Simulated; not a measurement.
**AlCl3 (aluminium trichloride (monomer)): r2SCAN0/6-311+G(d,p)**

What is the electronic atomisation energy of AlCl3 (aluminium trichloride (monomer)) at r2SCAN0/6-311+G**? 

The calculation is run with an electronic-structure code.

36 further runs of the same task are left out: 36 set aside as unsound or not needed.

## 1. The molecule

The species is AlCl3 (4 atoms), meant as a singlet with charge 0. As SMILES, `Cl[Al](Cl)Cl`. The shape is that of a PBE0-D4/def2-TZVP optimisation.

Bond lengths: Cl1–Al2 2.069 Å, Al2–Cl3 2.069 Å, Al2–Cl4 2.069 Å. Angles: Cl1–Al2–Cl3 120.0°, Cl1–Al2–Cl4 120.0°, Cl3–Al2–Cl4 120.0°.

## 2. A single-point energy at r2SCAN0/6-311+G(d,p)

File molecule.yaml:

```yaml
crystal:
  periodic: [false, false, false]
  atoms:
    - {symbol: Cl, position_ang: [-1.135050, -0.108440, 1.726210]}
    - {symbol: Al, position_ang: [0.000010, 0.000000, -0.000020]}
    - {symbol: Cl, position_ang: [1.741960, -1.104030, -0.163630]}
    - {symbol: Cl, position_ang: [-0.606920, 1.212480, -1.562570]}
basis:
  gaussian:
    orbitals: 6-311+G_st__st_-spherical.json
hamiltonian:
  xc: {name: r2SCAN0}
accuracy: high
output:
  orbitals: {seedname: orbitals}
```

The basis set 6-311+G** is read from a file made from the Basis Set Exchange's data (not shown).

Command:

```console
$ dft run molecule.yaml --threads 1 --pin off --max-ram 3480MiB --events-out events.jsonl --progress --plain --runs-dir runs
```

Log:

```text
Warning: RAYON_NUM_THREADS=1 ignored (pool sized by the plan → 1); use --threads N
Functional definition: r2SCAN0
  name "r2SCAN0"
  parameter a = 0.25
  parameter k0 = 0.174
  parameter k1 = 0.065
  parameter a1 = 4.9479
  exchange = (1 - a)*r2scan_x(k0 = k0, k1 = k1, a1 = a1) + a*exact_x
  correlation = r2scan_c
1868 factors; integrals over basis functions are off by at most 2.4e-8 eV
mean field evaluation 1: about -44167.0533 eV, gradient 2.0e1 eV
mean field evaluation 2: about -44167.2649 eV, gradient 1.9e1 eV
mean field evaluation 4: about -44168.0040 eV, gradient 5.5e-1 eV
mean field evaluation 8: about -44168.0957 eV, gradient 3.5e-2 eV
mean field evaluation 16: about -44168.0957 eV, gradient 4.9e-6 eV
mean field -44168.09572863 eV, -1623.1475798167 hartree, gradient 2.1e-8 eV, S^2 0.000000; 0 other end points of the search recorded, 0 dependent functions left out
reference -44168.09572994 eV, -1623.1475798646 hartree; 32, 32 occupied and 88, 88 virtual orbitals, 1868 factors
Total energy: -44168.09572994 eV, -1623.1475798646 hartree
```

Wall time 29 s (1 thread of Arm Neoverse V2, shared host); peak memory 0.45 GiB.

## 3. The Al atom, same level

File in.yaml:

```yaml
basis:
  gaussian:
    orbitals: 6-311+G_st__st_-spherical.json
crystal:
  periodic: [false, false, false]
  atoms:
    - {symbol: Al, position_ang: [0.000000, 0.000000, 0.000000]}
magnetization:
  spin_polarized: true
  initial_magnetization: 1
hamiltonian:
  xc: {name: r2SCAN0}
accuracy: high
```

The basis set 6-311+G** is read from a file made from the Basis Set Exchange's data (not shown).

Run the same way, it converges to -242.32617 Eh (log not shown).

## 4. The Cl atom, same level

File run.yaml:

```yaml
crystal:
  periodic: [false, false, false]
  atoms:
    - {symbol: Cl, position_ang: [0.000000, 0.000000, 0.000000]}
basis:
  gaussian: {orbitals: 6-311+G_st__st_-spherical.json}
magnetization: {spin_polarized: true, initial_magnetization: 1}
hamiltonian: {xc: {name: r2SCAN0}}
accuracy: high
```

The basis set 6-311+G** is read from a file made from the Basis Set Exchange's data (not shown).

Run the same way, it converges to -460.11391 Eh (log not shown).

## 5. Summary of results

Level: r2SCAN0/6-311+G**.

| quantity | value |
| --- | --- |
| molecule: total energy | -1623.14758 Eh |
| molecule: HOMO energy | -9.71 eV |
| molecule: LUMO energy | -1.41 eV |
| molecule: HOMO–LUMO gap | 8.30 eV |
| Al atom: total energy | -242.32617 Eh |
| Al atom: ⟨S²⟩ | 0.755 |
| Cl atom: total energy | -460.11391 Eh |
| Cl atom: ⟨S²⟩ | 0.753 |
| electronic atomisation energy | 13.053 eV |

What this shows: Taking the molecule apart into free atoms costs 13.05 eV (301 kcal/mol), before zero-point energy and without spin-orbit coupling.
